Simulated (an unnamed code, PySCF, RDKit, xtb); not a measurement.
# CH4F3HfN: ranking a sample of isomers

Which of a sample of isomers of CH4F3HfN is the most stable in the gas at 298.15 K, and what are its properties? The sample is small against all isomers, and the most stable one of this formula need not be in it. One structure proposed beforehand is put among the starts (marked given), to see whether the search confirms or beats it.

Plan: many cheap relaxations first (GFN2-xTB), then density-functional screening, relaxation at PBE0-D4/def2-SVP, vibrations (at GFN2-xTB) and a final energy. The numbers are computed, not measured.

1 further run of the same task is left out (set aside as unsound or not needed).

### Step 1. Drawing up candidates

Isomers were drawn by moving bonds and hydrogen atoms under normal valences; this is a sample, not all of them. O–O, O–halogen and N–halogen bonds and N–N–N chains are not drawn. That gives 1 candidate.

```tsv
label	SMILES	spin
c319	C[NH][Hf]([F])([F])[F]	singlet
```

Candidates are built by distance geometry, with a force field where one applies, in up to four conformers (letters a to d). 6 more come from a given structure, shaken or with two atoms exchanged.

### Step 2. Search with GFN2-xTB

All 10 starts are relaxed the same way. One of them, c319b (drawn by moving bonds, embedded by distance geometry), in full:

start.xyz reads:

```xyz
10
c319b
C      0.248102    -0.884169     2.145955
F     -0.896572     2.942052     0.920357
F     -2.454046     0.452688    -1.777135
F      1.406195     1.099170    -1.644201
Hf    -0.538437     1.300343    -0.484121
N     -0.634173    -0.656708     1.035500
H      0.648125    -1.934031     2.024168
H     -0.322437    -0.929955     3.131559
H      1.048184    -0.187709     2.274046
H     -1.624637    -0.486064     1.404151
```

Launch:

```bash
xtb start.xyz --gfn 2 --opt
```

What it wrote, shortened:

```text
* xtb version 6.7.1
[...]
          :  # basis functions                  34          :
[...]
          :  # electrons                        38          :
[...]
          :  Hamiltonian                  GFN2-xTB          :
[...]
          :  net charge                          0          :
          :  unpaired electrons                  0          :
[...]
   *** convergence criteria satisfied after 76 iterations ***
[...]
   *** GEOMETRY OPTIMIZATION CONVERGED AFTER 35 ITERATIONS ***
[...]
   *** convergence criteria satisfied after 3 iterations ***
[...]
         ::                     SUMMARY                     ::
         :::::::::::::::::::::::::::::::::::::::::::::::::::::
         :: total energy             -23.053895236158 Eh    ::
         :: gradient norm              0.000741871519 Eh/a0 ::
         :: HOMO-LUMO gap              3.152677280629 eV    ::
         ::.................................................::
         :: SCC energy               -23.156338622664 Eh    ::
         :: -> isotropic ES            0.040680623681 Eh    ::
         :: -> anisotropic ES         -0.004508599018 Eh    ::
         :: -> anisotropic XC          0.000753143199 Eh    ::
         :: -> dispersion             -0.004518403428 Eh    ::
         :: repulsion energy           0.102443386506 Eh    ::
         :: add. restraining           0.000000000000 Eh    ::
         :: total charge               0.000000000000 e     ::
         :::::::::::::::::::::::::::::::::::::::::::::::::::::
[...]
        19        2.0000           -0.3908415             -10.6353 (HOMO)
        20                         -0.2749828              -7.4827 (LUMO)
[...]
     #   Z          covCN         q      C6AA      α(0)
     1   6          4.182    -0.057    21.499     6.585
     2   9          0.638    -0.410    13.674     4.364
     3   9          0.638    -0.410    13.682     4.365
     4   9          0.638    -0.413    13.722     4.371
     5  72          3.209     1.201   128.418    24.394
     6   7          2.510    -0.393    30.224     8.165
     7   1          0.924     0.081     1.972     2.196
     8   1          0.923     0.086     1.914     2.163
     9   1          0.931     0.111     1.689     2.032
    10   1          0.894     0.204     1.082     1.628
[...]
     #   Z sym  total        # sym  WBO       # sym  WBO       # sym  WBO
 ---------------------------------------------------------------------------
     1   6      3.981 --     6      1.002     7      0.969     8      0.927
                             9      0.906     5      0.145
     2   9      1.015 --     5      0.837
     3   9      1.012 --     5      0.825
     4   9      1.004 --     5      0.825
     5  72      3.831 --     6      1.015     2      0.837     3      0.825
                             4      0.825     1      0.145
     6   7      3.114 --     5      1.015     1      1.002    10      0.874
     7   1      0.993 --     1      0.969
     8   1      0.993 --     1      0.927
     9   1      0.988 --     1      0.906
    10   1      0.958 --     6      0.874
 ---------------------------------------------------------------------------
[...]
molecular dipole:
                 x           y           z       tot (Debye)
 q only:        0.108      -1.348       1.258
   full:       -0.048      -0.758       0.895       2.984
molecular quadrupole (traceless):
[...]
          | TOTAL ENERGY              -23.053895236158 Eh   |
          | GRADIENT NORM               0.000741871519 Eh/α |
          | HOMO-LUMO GAP               3.152677280629 eV   |
           -------------------------------------------------
[...]
```

### Step 3. The minima found

10 of the 10 relaxations converged; 5 ended on a minimum already found. 5 distinct structures remain:

```tsv
label	start	SMILES after	spin	energy (kcal/mol)	note
c240	altered	C[NH][Hf]([F])([F])[F]	singlet	0.0	
c892	altered	[F][HfH3].[NH][C]([F])[F] ‡	singlet	73.2	loosely bound
c045	altered	[NH2][CH][HfH]([F])([F])[F] ‡	triplet	74.1	
c074	altered	[CH3][F][Hf]([NH])([F])[F] ‡	singlet	92.8	
c734	altered	[CH2][Hf]1([NH])([F])([F])[H][F]1 ‡	triplet	159.6
```

‡ marks the bonded skeleton alone, with all bonds drawn single: no Lewis structure was assigned that passes a check against the bond lengths.

GFN2-xTB has no spin polarisation, so it can't rank spin states and is rough for open shells.

### Step 4. Screening with a density functional

A choice of the minima (the low ones first, few conformers of a pattern, up to a cap) and the lowest that fell apart get a single point at r2SCAN-D4/def2-SVP on the tight-binding geometry. The lowest singlets are also tried as triplets at the same geometry (label ending in t). The first, c240:

input.yaml reads:

```yaml
crystal:
  periodic: [false, false, false]
  atoms:
    - {symbol: C, position_ang: [0.296119, -1.122412, 0.661042]}
    - {symbol: F, position_ang: [-1.527444, -0.002802, -1.628217]}
    - {symbol: F, position_ang: [0.375303, 2.313500, -2.024177]}
    - {symbol: F, position_ang: [-1.186925, 1.841666, 0.656814]}
    - {symbol: Hf, position_ang: [-0.312402, 1.110895, -0.803315]}
    - {symbol: N, position_ang: [1.051542, -0.170709, -0.178116]}
    - {symbol: H, position_ang: [0.985107, -1.783989, 1.199957]}
    - {symbol: H, position_ang: [-0.389530, -1.751640, 0.065489]}
    - {symbol: H, position_ang: [-0.279978, -0.553793, 1.406962]}
    - {symbol: H, position_ang: [1.545489, -0.718222, -0.898713]}
basis:
  gaussian:
    orbitals: def2-SVP
hamiltonian:
  xc: {name: r2SCAN}
  dispersion: d4
scf:
  lower_state_search: "off"
output: {orbitals: {seedname: orbitals}}
```

Launch:

```bash
dft run input.yaml --threads 2 --pin off --max-ram 5220MiB --events-out events.jsonl --progress --plain --runs-dir runs
```

What it wrote, shortened:

```text
Warning: RAYON_NUM_THREADS=2 ignored (pool sized by the plan → 2); use --threads N
Functional definition: r2SCAN
  name "r2SCAN"
[...]
1320 factors; their error is unknown
[...]
mean field -12044.24940197 eV, -442.6180016370 hartree, gradient 8.0e-6 eV, S^2 0.000000; 0 other end points of the search recorded, 0 dependent functions left out
reference -12044.24942915 eV, -442.6180026357 hartree; 28, 28 occupied and 94, 94 virtual orbitals, 1320 factors
Total energy: -12044.29605494 eV, -442.6197161020 hartree
Checks for a lower state left out: stability, starts, cluster_reference, orbital_swaps, neighbouring_geometries, increment
```

It took 3.3 s on 2 threads of Arm Neoverse V2, shared host; peak memory 0.16 GiB.

Relative energies in kcal/mol, each column from its lowest structure that stays in one piece:

```tsv
label	SMILES	spin	GFN2-xTB	r2SCAN-D4/def2-SVP
c240	C[NH][Hf]([F])([F])[F]	singlet	0.0	0.0
c074	[CH3][F][Hf]([NH])([F])[F] ‡	singlet	92.8	93.1
c045	[NH2][CH][HfH]([F])([F])[F] ‡	triplet	74.1	95.1
c240t	C[NH][Hf]([F])([F])[F]	triplet	–	126.0
c074t	[CH3][F][Hf]([NH])([F])[F] ‡	triplet	–	138.9
c892	[F][HfH3].[NH][C]([F])[F] ‡	singlet	73.2	171.2
c892t	[F][HfH3].[NH][C]([F])[F] ‡	triplet	–	260.6
```

‡ marks the bonded skeleton alone, with all bonds drawn single: no Lewis structure was assigned that passes a check against the bond lengths.

### Step 5. Third filter: density-functional geometries

3 candidates are relaxed at PBE0-D4/def2-SVP (chosen among the lowest in one piece, with other spins of them). The first, c240:

input.yaml: that of step 4 with these lines changed.

```diff
@@ -8,3 +8,3 @@
     - {symbol: Hf, position_ang: [-0.312402, 1.110895, -0.803315]}
-    - {symbol: N, position_ang: [1.051542, -0.170709, -0.178116]}
+    - {symbol: "N", position_ang: [1.051542, -0.170709, -0.178116]}
     - {symbol: H, position_ang: [0.985107, -1.783989, 1.199957]}
@@ -16,4 +16,5 @@
     orbitals: def2-SVP
+total_charge: 0
 hamiltonian:
-  xc: {name: r2SCAN}
+  xc: pbe0
   dispersion: d4
@@ -21,2 +22,3 @@
   lower_state_search: "off"
-output: {orbitals: {seedname: orbitals}}
+relax:
+  f_tol: 0.006
```

Launch:

```bash
dft run input.yaml --threads 2 --pin off --max-ram 5220MiB --events-out events.jsonl --progress --plain --runs-dir runs
```

What it wrote, shortened:

```text
Warning: RAYON_NUM_THREADS=2 ignored (pool sized by the plan → 2); use --threads N
[...]
Functional definition: PBE0
  name "PBE0"
[...]
1301 factors; integrals over basis functions are off by at most 2.4e-4 eV
[...]
mean field -12037.30171372 eV, -442.3626788030 hartree, gradient 5.3e-6 eV, S^2 0.000000; 0 other end points of the search recorded, 0 dependent functions left out
[...]
reference -12037.30177001 eV, -442.3626808717 hartree; 28, 28 occupied and 94, 94 virtual orbitals, 1301 factors
relax step   1: F+E_penalty+E_count = -12037.46135656 eV  Δ(F+E_penalty+E_count) = +0.000e0 eV  max|allowed force component| = 1.953e0 eV/Å  Δτ_max = 0.0000 Å  (17 SCF iters, accepted)
[...]
relax step   5: F+E_penalty+E_count = -12038.06178515 eV  Δ(F+E_penalty+E_count) = -6.605e-2 eV  max|allowed force component| = 3.067e-1 eV/Å  Δτ_max = 0.0964 Å  (19 SCF iters, accepted)
[...]
Atom 1 at    -2.070206     0.501378    -1.594881 Å, force    -0.001438    -0.000476    -0.000405 eV/Å
Atom 2 at     0.588632     2.193137    -2.200908 Å, force     0.000068    -0.000894    -0.000037 eV/Å
Atom 3 at    -0.875624     2.243311     0.654061 Å, force    -0.000471    -0.000629    -0.000594 eV/Å
Atom 4 at    -0.429438     1.218096    -0.905259 Å, force     0.001259     0.002805     0.001366 eV/Å
Atom 5 at     0.709128    -0.330548    -0.310105 Å, force     0.000225    -0.000688    -0.000429 eV/Å
Atom 6 at     1.011810    -1.345570     1.540530 Å, force     0.000926     0.000026     0.001220 eV/Å
Atom 7 at     0.318466    -2.353716     0.238623 Å, force     0.000069    -0.001116    -0.000334 eV/Å
Atom 8 at    -0.676391    -1.139739     1.054376 Å, force    -0.001703     0.000311     0.000493 eV/Å
Atom 9 at     1.643287    -0.488366    -0.684587 Å, force     0.000146     0.000048    -0.000017 eV/Å
Dipole moment:     0.363566    -0.413399     0.126671 e Å
Checks for a lower state left out: stability, starts, cluster_reference, orbital_swaps, neighbouring_geometries, increment
```

Wall time 59 s (2 threads of Arm Neoverse V2, shared host); peak memory 0.26 GiB.

Energy change by step (eV): 0.0000, -0.4374, -0.5344, -0.4042, -0.6004, -0.6211, -0.6371, -0.6447, -0.6502, -0.6519, -0.6527, -0.6531, -0.6535, -0.6539, -0.6540, -0.6540, -0.6540, -0.6540.

After the run. Bond lengths: F2–Hf5 1.919 Å, F3–Hf5 1.915 Å, F4–Hf5 1.919 Å, C1–N6 1.449 Å, Hf5–N6 2.012 Å, C1–H7 1.104 Å, C1–H8 1.104 Å, C1–H9 1.103 Å, N6–H10 1.019 Å. Some angles: F2–Hf5–F3 113.7°, F2–Hf5–F4 107.0°, F2–Hf5–N6 107.6°, F3–Hf5–F4 113.7°, F3–Hf5–N6 106.9°, F4–Hf5–N6 107.6°, C1–N6–Hf5 126.0°, C1–N6–H10 112.0°, Hf5–N6–H10 122.0°, N6–C1–H7 112.5°.

### Step 6. The relaxed candidates

```tsv
label	spin	r2SCAN-D4/def2-SVP (kcal/mol)	PBE0-D4/def2-SVP, relaxed (kcal/mol)	time
c240	singlet	0.0	0.0	59 s
c074	singlet	93.1	81.4	72 s
c045	triplet	95.1	107.2	80 s
```

c240: Bond lengths: F2–Hf5 1.919 Å, F3–Hf5 1.915 Å, F4–Hf5 1.919 Å, C1–N6 1.449 Å, Hf5–N6 2.012 Å, C1–H7 1.104 Å, C1–H8 1.104 Å, C1–H9 1.103 Å, N6–H10 1.019 Å. Some angles: F2–Hf5–F3 113.7°, F2–Hf5–F4 107.0°, F2–Hf5–N6 107.6°, F3–Hf5–F4 113.7°, F3–Hf5–N6 106.9°, F4–Hf5–N6 107.6°, C1–N6–Hf5 126.0°, C1–N6–H10 112.0°, Hf5–N6–H10 122.0°, N6–C1–H7 112.5°.

c074: Bond lengths: C1–F2 1.436 Å, F2–Hf5 2.220 Å, F3–Hf5 1.943 Å, F4–Hf5 1.943 Å, Hf5–N6 1.834 Å, C1–H7 1.096 Å, C1–H8 1.098 Å, C1–H9 1.096 Å, N6–H10 1.014 Å. Some angles: C1–F2–Hf5 124.8°, F2–Hf5–F3 110.8°, F2–Hf5–F4 110.7°, F2–Hf5–N6 94.8°, F3–Hf5–F4 114.6°, F3–Hf5–N6 112.1°, F4–Hf5–N6 112.1°, F2–C1–H7 106.2°, F2–C1–H8 105.1°, F2–C1–H9 106.2°.

c045: Bond lengths: C1–Hf5 2.557 Å, F2–Hf5 1.916 Å, F3–Hf5 1.918 Å, F4–Hf5 1.919 Å, C1–N6 1.348 Å, N6–H7 1.020 Å, Hf5–H8 1.868 Å, C1–H9 1.101 Å, N6–H10 1.020 Å. Some angles: C1–Hf5–F2 81.6°, C1–Hf5–F3 82.7°, C1–Hf5–F4 82.7°, F2–Hf5–F3 119.8°, F2–Hf5–F4 119.9°, F3–Hf5–F4 115.0°, Hf5–C1–N6 113.1°, C1–Hf5–H8 178.5°, F2–Hf5–H8 96.9°, F3–Hf5–H8 98.1°.

### Step 7. Vibrations and thermal terms

The lowest few in one piece go on as finalists. In this search the thermal terms come from GFN2-xTB at its own nearest minimum. The first, c240:

start.xyz reads:

```xyz
10
c240
C      0.337617    -1.335488     0.665873
F     -2.070206     0.501378    -1.594881
F      0.588632     2.193137    -2.200908
F     -0.875624     2.243311     0.654061
Hf    -0.429438     1.218096    -0.905259
N      0.709128    -0.330548    -0.310105
H      1.011810    -1.345570     1.540530
H      0.318466    -2.353716     0.238623
H     -0.676391    -1.139739     1.054376
H      1.643287    -0.488366    -0.684587
```

Launch:

```bash
xtb start.xyz --gfn 2 --ohess tight
```

What it wrote, shortened:

```text
* xtb version 6.7.1
[...]
          :  # basis functions                  34          :
[...]
          :  # electrons                        38          :
[...]
          :  Hamiltonian                  GFN2-xTB          :
[...]
          :  net charge                          0          :
          :  unpaired electrons                  0          :
[...]
   *** convergence criteria satisfied after 27 iterations ***
[...]
   *** GEOMETRY OPTIMIZATION CONVERGED AFTER 13 ITERATIONS ***
[...]
   *** convergence criteria satisfied after 3 iterations ***
[...]
         ::                     SUMMARY                     ::
         :::::::::::::::::::::::::::::::::::::::::::::::::::::
         :: total energy             -23.053017294076 Eh    ::
         :: gradient norm              0.000260652078 Eh/a0 ::
         :: HOMO-LUMO gap              3.039224500006 eV    ::
         ::.................................................::
         :: SCC energy               -23.156695123734 Eh    ::
         :: -> isotropic ES            0.037328956661 Eh    ::
         :: -> anisotropic ES         -0.002018238300 Eh    ::
         :: -> anisotropic XC          0.001647478486 Eh    ::
         :: -> dispersion             -0.004448878214 Eh    ::
         :: repulsion energy           0.103677829658 Eh    ::
         :: add. restraining           0.000000000000 Eh    ::
         :: total charge               0.000000000000 e     ::
         :::::::::::::::::::::::::::::::::::::::::::::::::::::
[...]
        19        2.0000           -0.3836353             -10.4392 (HOMO)
        20                         -0.2719460              -7.4000 (LUMO)
[...]
molecular dipole:
                 x           y           z       tot (Debye)
 q only:        1.204      -1.628       0.621
   full:        1.120      -1.283       0.398       4.445
molecular quadrupole (traceless):
[...]
          | TOTAL ENERGY              -23.053017294076 Eh   |
          | TOTAL ENTHALPY            -22.988800406192 Eh   |
          | TOTAL FREE ENERGY         -23.034633181616 Eh   |
          | GRADIENT NORM               0.000260649611 Eh/α |
[...]
```

### Step 8. Thermal terms of the finalists

As xtb prints them, at 298.15 K, with its own treatment of low modes:

```tsv
label	SMILES	spin	lowest mode (cm⁻¹)	zero-point (kcal/mol)	G − E (kcal/mol)
c240	[CH3][NH][Hf]([F])([F])[F] ‡	singlet	75i	34.0	11.5
c074	[CH3][F][Hf]([NH])([F])[F] ‡	singlet	37i	32.5	9.4
c045	[NH2][CH][HfH]([F])([F])[F] ‡	triplet	57	29.1	6.0
```

‡ marks the bonded skeleton alone, with all bonds drawn single: no Lewis structure was assigned that passes a check against the bond lengths.

c240, c074 keep an imaginary mode, so the thermal terms were not taken at a true minimum.

### Step 9. Energies at the top level

Each finalist gets a single point at CCSD(T)/def2-SVP + MP2/def2-TZVPP - MP2/def2-SVP.

c240, CCSD(T)/def2-SVP:

input.yaml reads:

```yaml
crystal:
  periodic: [false, false, false]
  atoms:
    - {symbol: C, position_ang: [0.337617, -1.335488, 0.665873]}
    - {symbol: F, position_ang: [-2.070206, 0.501378, -1.594881]}
    - {symbol: F, position_ang: [0.588632, 2.193137, -2.200908]}
    - {symbol: F, position_ang: [-0.875624, 2.243311, 0.654061]}
    - {symbol: Hf, position_ang: [-0.429438, 1.218096, -0.905259]}
    - {symbol: "N", position_ang: [0.709128, -0.330548, -0.310105]}
    - {symbol: H, position_ang: [1.011810, -1.345570, 1.540530]}
    - {symbol: H, position_ang: [0.318466, -2.353716, 0.238623]}
    - {symbol: H, position_ang: [-0.676391, -1.139739, 1.054376]}
    - {symbol: H, position_ang: [1.643287, -0.488366, -0.684587]}
basis:
  gaussian: {orbitals: def2-SVP}
correlation: {method: ccsd_t, frozen_orbitals: {C: 1, Hf: 0, H: 0, "N": 1, F: 1}}
```

Launch:

```bash
dft run input.yaml --threads 2 --pin off --max-ram 5220MiB --events-out events.jsonl --progress --plain --runs-dir runs
```

What it wrote, shortened:

```text
Warning: RAYON_NUM_THREADS=2 ignored (pool sized by the plan → 2); use --threads N
Functional definition: HF
  name "HF"
[...]
1200 factors; integrals over basis functions are off by at most 1.1e-3 eV
[...]
mean field -11984.24748573 eV, -440.4129718860 hartree, gradient 1.4e-6 eV, S^2 0.000000; 0 other end points of the search recorded, 0 dependent functions left out
5 core orbitals not correlated: weight in the atoms' cores, before any rotation towards them, 1.000 or more for the frozen orbitals, at most 0.000 for the correlated occupied ones
reference -11984.24748573 eV, -440.4129718860 hartree; 23, 23 occupied and 94, 94 virtual orbitals, 1200 factors
second order -29.94763326 eV of doubles, -0.00000000 eV of singles
cycle   1  -29.56430784 eV  change    3.8e-1 eV  update   1.6e-1
[...]
cycle   9  -30.50929478 eV  change   -3.3e-5 eV  update   3.9e-5
perturbative correction -0.74448594 eV, -0.0273593535 hartree
Total energy: -12015.50126645 eV, -441.5615271429 hartree
```

Wall time 45 s (2 threads of Arm Neoverse V2, shared host); peak memory 0.91 GiB.

### Step 10. c240 at MP2/def2-TZVPP

input.yaml: that of step 9 with these lines changed.

```diff
@@ -14,3 +14,3 @@
 basis:
-  gaussian: {orbitals: def2-SVP}
-correlation: {method: ccsd_t, frozen_orbitals: {C: 1, Hf: 0, H: 0, "N": 1, F: 1}}
+  gaussian: {orbitals: def2-TZVPP}
+correlation: {method: mp2, frozen_orbitals: {C: 1, Hf: 0, H: 0, "N": 1, F: 1}}
```

Launch:

```bash
dft run input.yaml --threads 2 --pin off --max-ram 5220MiB --events-out events.jsonl --progress --plain --runs-dir runs
```

What it wrote:

```text
Warning: RAYON_NUM_THREADS=2 ignored (pool sized by the plan → 2); use --threads N
Functional definition: HF
  name "HF"
  exchange = exact_x
  correlation = 0
1672 factors; integrals over basis functions are off by at most 9.9e-4 eV
mean field evaluation 1: about -11990.6902 eV, gradient 6.4e1 eV
mean field evaluation 2: about -11990.8415 eV, gradient 6.5e1 eV
mean field evaluation 4: about -11997.9985 eV, gradient 3.0e0 eV
mean field evaluation 8: about -11998.0697 eV, gradient 3.2e-1 eV
mean field -11998.06996977 eV, -440.9209388050 hartree, gradient 4.3e-6 eV, S^2 0.000000; 0 other end points of the search recorded, 0 dependent functions left out
5 core orbitals not correlated: weight in the atoms' cores, before any rotation towards them, 1.000 or more for the frozen orbitals, at most 0.000 for the correlated occupied ones
reference -11998.06996977 eV, -440.9209388050 hartree; 23, 23 occupied and 239, 239 virtual orbitals, 1672 factors
second order -39.78122461 eV of doubles, -0.00000000 eV of singles
Total energy: -12037.85119438 eV, -442.3828718448 hartree
```

Run time: 7.8 s. Hardware: 2 threads of Arm Neoverse V2, shared host; peak memory 0.69 GiB.

[end of part 1 of 2]
